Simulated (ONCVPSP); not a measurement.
**Pseudopotential generation for W: ONCV, PBE**

Do these settings give a usable potential? It is generated, then checked for transferability, scattering, ghosts and hardness.

The numbers are computed with ONCVPSP 4.0.1.1 (patched build) (PBE, scalar-relativistic, spin-unpolarised reference atom).

## 1. The atom and the settings

Typed settings, in words:

| Property | Result |
| --- | --- |
| element | tungsten (W, Z = 74) |
| type | optimised norm-conserving Vanderbilt (ONCV) |
| frozen core | [Xe] 4f14 |
| valence charge | 6 |
| reference configuration | 5d4 6s2 |
| partial waves | 6s: rc 2.30 bohr, ncon 4, nbas 7, qcut 3.6 1/bohr, 1 projector; p scattering state at 0.04 Ha: rc 2.45 bohr, ncon 4, nbas 8, qcut 3.9 1/bohr, 2 projectors, debl 1.9 Ha; 5d: rc 1.90 bohr, ncon 4, nbas 7, qcut 5.4 1/bohr, 2 projectors, debl 1.4 Ha |
| local potential | polynomial inside 1.85 bohr (lpopt 4, dvloc0 6 Ha) |
| core correction | not asked for |

An earlier all-electron run gives the scale for the radii.

All-electron outer shells of the reference configuration (PBE, scalar-relativistic, ld1.x):

```
shell  level (eV)  outermost node (bohr)  outermost maximum (bohr)
   4f      -33.21                      –                      0.43
   6s       -5.71                   1.28                      2.67
   5d       -4.48                   0.63                      1.49
   6p       -1.36                   1.54                      3.75
```

## 2. Generating the potential

File W.dat:

```
# ATOM AND REFERENCE CONFIGURATION
# atsym  z   nc   nv     iexc    psfile
  W 74.00   12    2        4      upf
#
#   n    l    f
    1    0    2.00
    2    0    2.00
    2    1    6.00
    3    0    2.00
    3    1    6.00
    3    2   10.00
    4    0    2.00
    4    1    6.00
    4    2   10.00
    4    3   14.00
    5    0    2.00
    5    1    6.00
    5    2    4.00
    6    0    2.00
#
# PSEUDOPOTENTIAL AND OPTIMIZATION
# lmax
    2
#
#   l,   rc,      ep,       ncon, nbas, qcut
    0    2.30    0.00    4    7    3.60
    1    2.45    0.04    4    8    3.90
    2    1.90    0.00    4    7    5.40
#
# LOCAL POTENTIAL
# lloc, lpopt,  rc(5),   dvloc0
    4    4    1.85    6.00
#
# VANDERBILT-KLEINMAN-BYLANDER PROJECTORs
# l, nproj, debl
    0    1    2.50
    1    2    1.90
    2    2    1.40
#
# MODEL CORE CHARGE
# icmod, fcfact, rcfact
    0    0.00    0.00
#
# LOG DERIVATIVE ANALYSIS
# epsh1, epsh2, depsh
   -2.00    5.00    0.02
#
# OUTPUT GRID
# rlmax, drl
    6.00    0.01
#
# TEST CONFIGURATIONS
# ncnf
    4
# nvcnf
#   n    l    f
    2
    5    2    4.00
    6    0    1.00
#
    2
    5    2    4.00
    6    0    0.00
#
    2
    5    2    3.00
    6    0    0.00
#
    2
    5    2    3.00
    6    0    2.00
#
```

Run with:

```sh
$ oncvpsp.x < W.dat > W.out
```

What the program wrote to W.out (without the consistency checks and plot data):

```text
ONCVPSP  (Optimized Norm-Conservinng Vanderbilt PSeudopotential)
scalar-relativistic version 4.0.1.1, modified

#   n    l    f        energy (Ha)
    1    0    2.00    -2.5540165E+03
    2    0    2.00    -4.4081250E+02
    2    1    6.00    -3.8546869E+02
    3    0    2.00    -1.0152223E+02
    3    1    6.00    -8.5135760E+01
    3    2   10.00    -6.6302367E+01
    4    0    2.00    -2.0944040E+01
    4    1    6.00    -1.5570103E+01
    4    2   10.00    -8.7621447E+00
    4    3   14.00    -1.2203271E+00
    5    0    2.00    -2.9058909E+00
    5    1    6.00    -1.5876493E+00
    5    2    4.00    -1.6464925E-01
    6    0    2.00    -2.0995059E-01

Reference configufation results
  iterations    36
  all-electron total energy (Ha)   -1.61425134D+04

Begin loop to  construct optimized pseudo wave functions
and semi-local pseudopoentials for all angular momenta

Calculating optimized projector #   1

 for l=   0

    Fraction of norm inside rc  0.221689
    Optimizing pswf for qcut=   3.59 a_B^-1,  ecut=   6.45 Ha
    Residual kinetic energy error=  2.60D-04 Ha

    Energy error per electron        Cutoff
         Ha          eV             Ha
         0.01000     0.27211        2.09
         0.00100     0.02721        3.31
         0.00010     0.00272       18.02
         0.00001     0.00027       24.07

   Wellstate for l =  1  n =  6
     eigenvalue =   0.0400
     asymptotic potential =   0.5400
     half-point radius =  5.3536

   Wellstate for l =  1  n =  8
     eigenvalue =   1.9400
     asymptotic potential =   2.4400
     half-point radius =  4.9122

Calculating optimized projector #   1

 for l=   1

    Fraction of norm inside rc  0.153977
    Optimizing pswf for qcut=   3.90 a_B^-1,  ecut=   7.59 Ha
    Residual kinetic energy error=  9.12D-04 Ha

    Energy error per electron        Cutoff
         Ha          eV             Ha
         0.01000     0.27211        2.94
         0.00100     0.02721        7.56
         0.00010     0.00272       31.06
         0.00001     0.00027       39.94

Calculating optimized projector #   2

 for l=   1

    Fraction of norm inside rc  0.155867
    Optimizing pswf for qcut=   3.90 a_B^-1,  ecut=   7.59 Ha
    Residual kinetic energy error=  5.80D-03 Ha

    Energy error per electron        Cutoff
         Ha          eV             Ha
         0.01000     0.27211        6.81
         0.00100     0.02721       16.58
         0.00010     0.00272       42.84
         0.00001     0.00027       49.93

   Wellstate for l =  2  n =  6
     eigenvalue =   1.2354
     asymptotic potential =   1.7354
     half-point radius =  3.1290

Calculating optimized projector #   1

 for l=   2

    Fraction of norm inside rc  0.517095
    Optimizing pswf for qcut=   5.40 a_B^-1,  ecut=  14.60 Ha
    Residual kinetic energy error=  4.34D-04 Ha

    Energy error per electron        Cutoff
         Ha          eV             Ha
         0.01000     0.27211       10.36
         0.00100     0.02721       13.46
         0.00010     0.00272       24.05
         0.00001     0.00027       45.15

Calculating optimized projector #   2

 for l=   2

    Fraction of norm inside rc  0.216856
    Optimizing pswf for qcut=   5.40 a_B^-1,  ecut=  14.60 Ha
    Residual kinetic energy error=  1.22D-03 Ha

    Energy error per electron        Cutoff
         Ha          eV             Ha
         0.01000     0.27211       11.55
         0.00100     0.02721       14.82
         0.00010     0.00272       23.01
         0.00001     0.00027       40.08

Construct Vanderbilt / Kleinmman-Bylander projectors

B matrix Hermiticity error, ll=   1
   1   2   -9.3130E-05

  Orthonormal projector coefficients -6.3777E+00  1.0970E+00

B matrix Hermiticity error, ll=   2
   1   2    1.7015E-04

  Orthonormal projector coefficients -5.5114E+00 -1.7189E+00

Pseudoatom total energy   -7.298495

Diagnostic tests using Vanderbilt-Kleinman-Bylander pseudopotentials
  1 or more projectors used as specified by nproj input data

   l    rcore       rmatch      e in        delta e   norm test  slope test

   0   2.3090706   2.3791790  -0.2099506  -0.0000001   1.0000013   0.9999945

   1   2.4514161   2.5258464   0.0400000   0.0000030   1.0002577   1.0002577
run_diag: lschvkbbe ERROR   2   2   1  60  1.94000001E+00  1.69600000E+00
   1   2.4514161   2.5258464   1.9400000  -0.2440000   0.6126567   1.2759215

   2   1.9067855   1.9646796  -0.1646492  -0.0000002   1.0000673   1.0000694
   2   1.9067855   1.9646796   1.2353507   0.0000002   1.0002497   1.0002497

 Testing for bound ghosts
   n   l    E NL Schr. Eq   E Basis Diag.   E Cutoff

   1   0       -0.209951       -0.203788     23.27

       1                       -1.105326     49.77  WARNING - GHOST(-)
   2   1       -0.050000       -0.022091     49.77

   3   2       -0.164649       -0.159949     70.86

 Testing for highly-localized positive-energy ghosts
       l    <radius>/rc     E Basis Diag.   E Cutoff

Test configuration 0

   n   l     f        eae           eps        diff
   1   0  2.0000-2554.01648257
   2   0  2.0000 -440.81249975
   2   1  6.0000 -385.46869021
   3   0  2.0000 -101.52222840
   3   1  6.0000  -85.13576036
   3   2 10.0000  -66.30236720
   4   0  2.0000  -20.94403960
   4   1  6.0000  -15.57010256
   4   2 10.0000   -8.76214472
   4   3 14.0000   -1.22032709
   5   0  2.0000   -2.90589091
   5   1  6.0000   -1.58764932
   5   2  4.0000   -0.16464925   -0.16464942   -1.76D-07
   6   0  2.0000   -0.20995059   -0.20995070   -1.09D-07

    Total energies and differences
      AE_ref= -1.61425134D+04  AE_tst= -1.61425134D+04  dif=  0.00D+00
      PS_ref= -7.29849465D+00  PS_tst= -7.29849465D+00  dif= -4.97D-14
      PSP excitation error=  4.97D-14

Test configuration 1

   n   l     f        eae           eps        diff
   1   0  2.0000-2554.29339267
   2   0  2.0000 -441.08744223
   2   1  6.0000 -385.74369191
   3   0  2.0000 -101.79738334
   3   1  6.0000  -85.41091876
   3   2 10.0000  -66.57739252
   4   0  2.0000  -21.21929772
   4   1  6.0000  -15.84531711
   4   2 10.0000   -9.03722917
   4   3 14.0000   -1.49534176
   5   0  2.0000   -3.18114191
   5   1  6.0000   -1.86379527
   5   2  4.0000   -0.43098130   -0.43017265    8.09D-04
   6   0  1.0000   -0.44766545   -0.44682195    8.43D-04

    Total energies and differences
      AE_ref= -1.61425134D+04  AE_tst= -1.61421869D+04  dif=  3.26D-01
      PS_ref= -7.29849465D+00  PS_tst= -6.97218735D+00  dif=  3.26D-01
      PSP excitation error=  1.55D-04

Test configuration 2

   n   l     f        eae           eps        diff
   1   0  2.0000-2554.61257383
   2   0  2.0000 -441.40399517
   2   1  6.0000 -386.06033646
   3   0  2.0000 -102.11383988
   3   1  6.0000  -85.72738216
   3   2 10.0000  -66.89373317
   4   0  2.0000  -21.53583630
   4   1  6.0000  -16.16181158
   4   2 10.0000   -9.35356450
   4   3 14.0000   -1.81143461
   5   0  2.0000   -3.49679521
   5   1  6.0000   -2.17922323
   5   2  4.0000   -0.73062511   -0.72710466    3.52D-03

    Total energies and differences
      AE_ref= -1.61425134D+04  AE_tst= -1.61416107D+04  dif=  9.03D-01
      PS_ref= -7.29849465D+00  PS_tst= -6.39843467D+00  dif=  9.00D-01
      PSP excitation error=  2.63D-03

Test configuration 3

   n   l     f        eae           eps        diff
   1   0  2.0000-2555.09139038
   2   0  2.0000 -441.88462466
   2   1  6.0000 -386.54100199
   3   0  2.0000 -102.59157382
   3   1  6.0000  -86.20512918
   3   2 10.0000  -67.37199265
   4   0  2.0000  -22.01305344
   4   1  6.0000  -16.63916079
   4   2 10.0000   -9.83111873
   4   3 14.0000   -2.28795387
   5   0  2.0000   -3.96754052
   5   1  6.0000   -2.63955155
   5   2  3.0000   -1.14320517   -1.14006803    3.14D-03

    Total energies and differences
      AE_ref= -1.61425134D+04  AE_tst= -1.61406779D+04  dif=  1.84D+00
      PS_ref= -7.29849465D+00  PS_tst= -5.46883818D+00  dif=  1.83D+00
      PSP excitation error=  5.81D-03

Test configuration 4

   n   l     f        eae           eps        diff
   1   0  2.0000-2554.39289781
   2   0  2.0000 -441.19140350
   2   1  6.0000 -385.84755109
   3   0  2.0000 -101.89968042
   3   1  6.0000  -85.51321504
   3   2 10.0000  -66.68016248
   4   0  2.0000  -21.32131674
   4   1  6.0000  -15.94749708
   4   2 10.0000   -9.13976645
   4   3 14.0000   -1.59755325
   5   0  2.0000   -3.28045078
   5   1  6.0000   -1.95584167
   5   2  3.0000   -0.49588747   -0.49648829   -6.01D-04
   6   0  2.0000   -0.48273098   -0.48234337    3.88D-04

    Total energies and differences
      AE_ref= -1.61425134D+04  AE_tst= -1.61421889D+04  dif=  3.25D-01
      PS_ref= -7.29849465D+00  PS_tst= -6.97370293D+00  dif=  3.25D-01
      PSP excitation error= -2.86D-04
```

Run time: 5.4 s. Hardware: 1 thread of Neoverse-N1, shared host.

Partial waves on a coarse radial grid (AE all-electron, PS pseudo):

```csv
r (bohr),5d AE,5d PS,6s AE,6s PS
0.123,0.2122,0.0024,-0.1055,0.0028
0.245,-0.1065,0.0183,0.0487,0.0064
0.368,-0.3216,0.0577,0.1840,0.0122
0.490,-0.2465,0.1236,0.0450,0.0217
0.613,-0.0366,0.2147,-0.1485,0.0367
0.735,0.1886,0.3224,-0.2693,0.0582
0.858,0.3828,0.4375,-0.2985,0.0872
0.980,0.5290,0.5452,-0.2548,0.1228
1.103,0.6314,0.6352,-0.1649,0.1644
1.225,0.6952,0.6980,-0.0533,0.2097
1.348,0.7295,0.7330,0.0652,0.2582
1.470,0.7413,0.7439,0.1780,0.3080
1.593,0.7371,0.7382,0.2809,0.3595
1.715,0.7218,0.7219,0.3694,0.4111
1.838,0.6988,0.6988,0.4441,0.4622
1.960,0.6713,0.6712,0.5041,0.5100
2.083,0.6408,0.6407,0.5513,0.5524
2.205,0.6091,0.6090,0.5863,0.5864
2.328,0.5767,0.5767,0.6112,0.6112
2.450,0.5448,0.5447,0.6267,0.6267
2.573,0.5132,0.5132,0.6346,0.6346
2.695,0.4829,0.4828,0.6358,0.6358
2.818,0.4534,0.4534,0.6314,0.6314
2.940,0.4253,0.4253,0.6225,0.6225
3.063,0.3984,0.3984,0.6097,0.6097
3.185,0.3729,0.3729,0.5941,0.5941
```

## 3. Transferability, from the output's test configurations

Excitation and ionisation energies from 5d4 6s2, with the error of the potential.

| valence configuration | charge | ΔE all-electron (eV) | error AE − PS (meV) |
| --- | --- | --- | --- |
| 5d4 6s1 | +1 | 8.883 | +4.2 |
| 5d4 6s0 | +2 | 24.563 | +72 |
| 5d3 6s0 | +3 | 49.946 | +158 |
| 5d3 6s2 | +1 | 8.830 | -7.8 |

## 4. Logarithmic derivatives

Taken from the files of the generation run. The phase is arctan(r·R′/R) of the radial function R, unwrapped, with energies in Ha. A pole is an energy at which the radial function vanishes at the test radius. The pseudo phase is shifted by a multiple of π to meet the all-electron one at the reference energy. Levels narrower than the energy grid can be missing from the poles. The last column is the largest difference on the grid between −0.5 and +0.5 Ha.

```tsv
channel	radius (bohr)	reference (Ha)	poles AE	poles PS	window around the reference with phases within 0.05 rad (Ha)	largest difference near zero (rad)
s	2.34	-0.21	1.89	1.34, 4.20	below 1.0	0.022
p	2.48	0.04	-1.52, 2.38	-1.06, 2.38	-0.8 to 4.0	0.008
d	1.93	-0.16	0.99	0.99	the whole range	0.000
```

Phases (rad) along the scan:

```csv
E (Ha),s AE,s PS,d AE,d PS
-1.98,1.266,1.235,1.147,1.147
-1.62,1.199,1.172,1.051,1.051
-1.26,1.095,1.069,0.876,0.876
-0.90,0.897,0.873,0.488,0.488
-0.54,0.435,0.420,-0.329,-0.329
-0.18,-0.453,-0.454,-1.011,-1.011
0.18,-1.040,-1.054,-1.309,-1.309
0.54,-1.284,-1.313,-1.458,-1.458
0.90,-1.407,-1.452,-1.552,-1.552
1.26,-1.483,-1.551,-1.624,-1.624
1.62,-1.538,-1.651,-1.689,-1.689
1.98,-1.582,-1.816,-1.758,-1.758
2.34,-1.623,-2.529,-1.845,-1.845
2.70,-1.665,-4.215,-1.976,-1.975
3.06,-1.716,-4.502,-2.216,-2.213
3.42,-1.787,-4.602,-2.748,-2.738
3.78,-1.909,-4.660,-3.588,-3.573
4.14,-2.196,-4.706,-4.093,-4.083
4.50,-3.107,-4.749,-4.317,-4.310
4.86,-4.063,-4.802,-4.435,-4.430
```

## 5. Convergence and ghost test

Read off the output, the cutoffs (Ha) at which the residual kinetic energy of the hardest occupied pseudo-wave falls to 1 and 0.1 mHa per electron: 13 Ha and 24 Ha.

The program's own ghost test: GHOST(-) flagged for p at -30.1 eV; no localised positive-energy state flagged.

Cutoff (Ha) at which the first wave of each channel reaches a given error (Ha per electron):

```csv
error,s,p,d
1.0e-02,2.1,2.9,10.4
3.2e-03,2.6,5.8,11.9
1.0e-03,3.3,7.6,13.5
3.2e-04,5.7,19.5,15.2
1.0e-04,18.0,31.1,24.1
3.2e-05,21.7,34.3,40.1
1.0e-05,24.1,39.9,45.2
```

## 6. Summary of results

| quantity | value |
| --- | --- |
| cutoffs for 1 and 0.1 mHa per electron, occupied waves | 13 Ha and 24 Ha |
| bound ghosts | p at -30.08 eV |
| GHOST(+) flags | none at low energy |
| largest test error (AE − PS) | +158 meV, for 5d3 6s0 |
| largest phase difference near zero energy, channels read | 0.022 rad |

**Reading.** It has a bound ghost (p), a state that the atom doesn't have, and that rules the file out. The worst unpolarised test, 5d3 6s0, is off by 158 meV on 49.9 eV; by total energies transferability rates as poor. That test lies far up in energy; among those under 40 eV, nearer to bonding, the largest error is 72 meV. By its cutoff, 13 Ha for the looser tolerance, it is soft on the atom at that tolerance. At the looser tolerance the 5d wave is the slowest; 6s needs 3 Ha. Near zero energy the phases of the channels with partial waves agree within 0.022 rad. These are tests on the free atom; a crystal test is still owed.
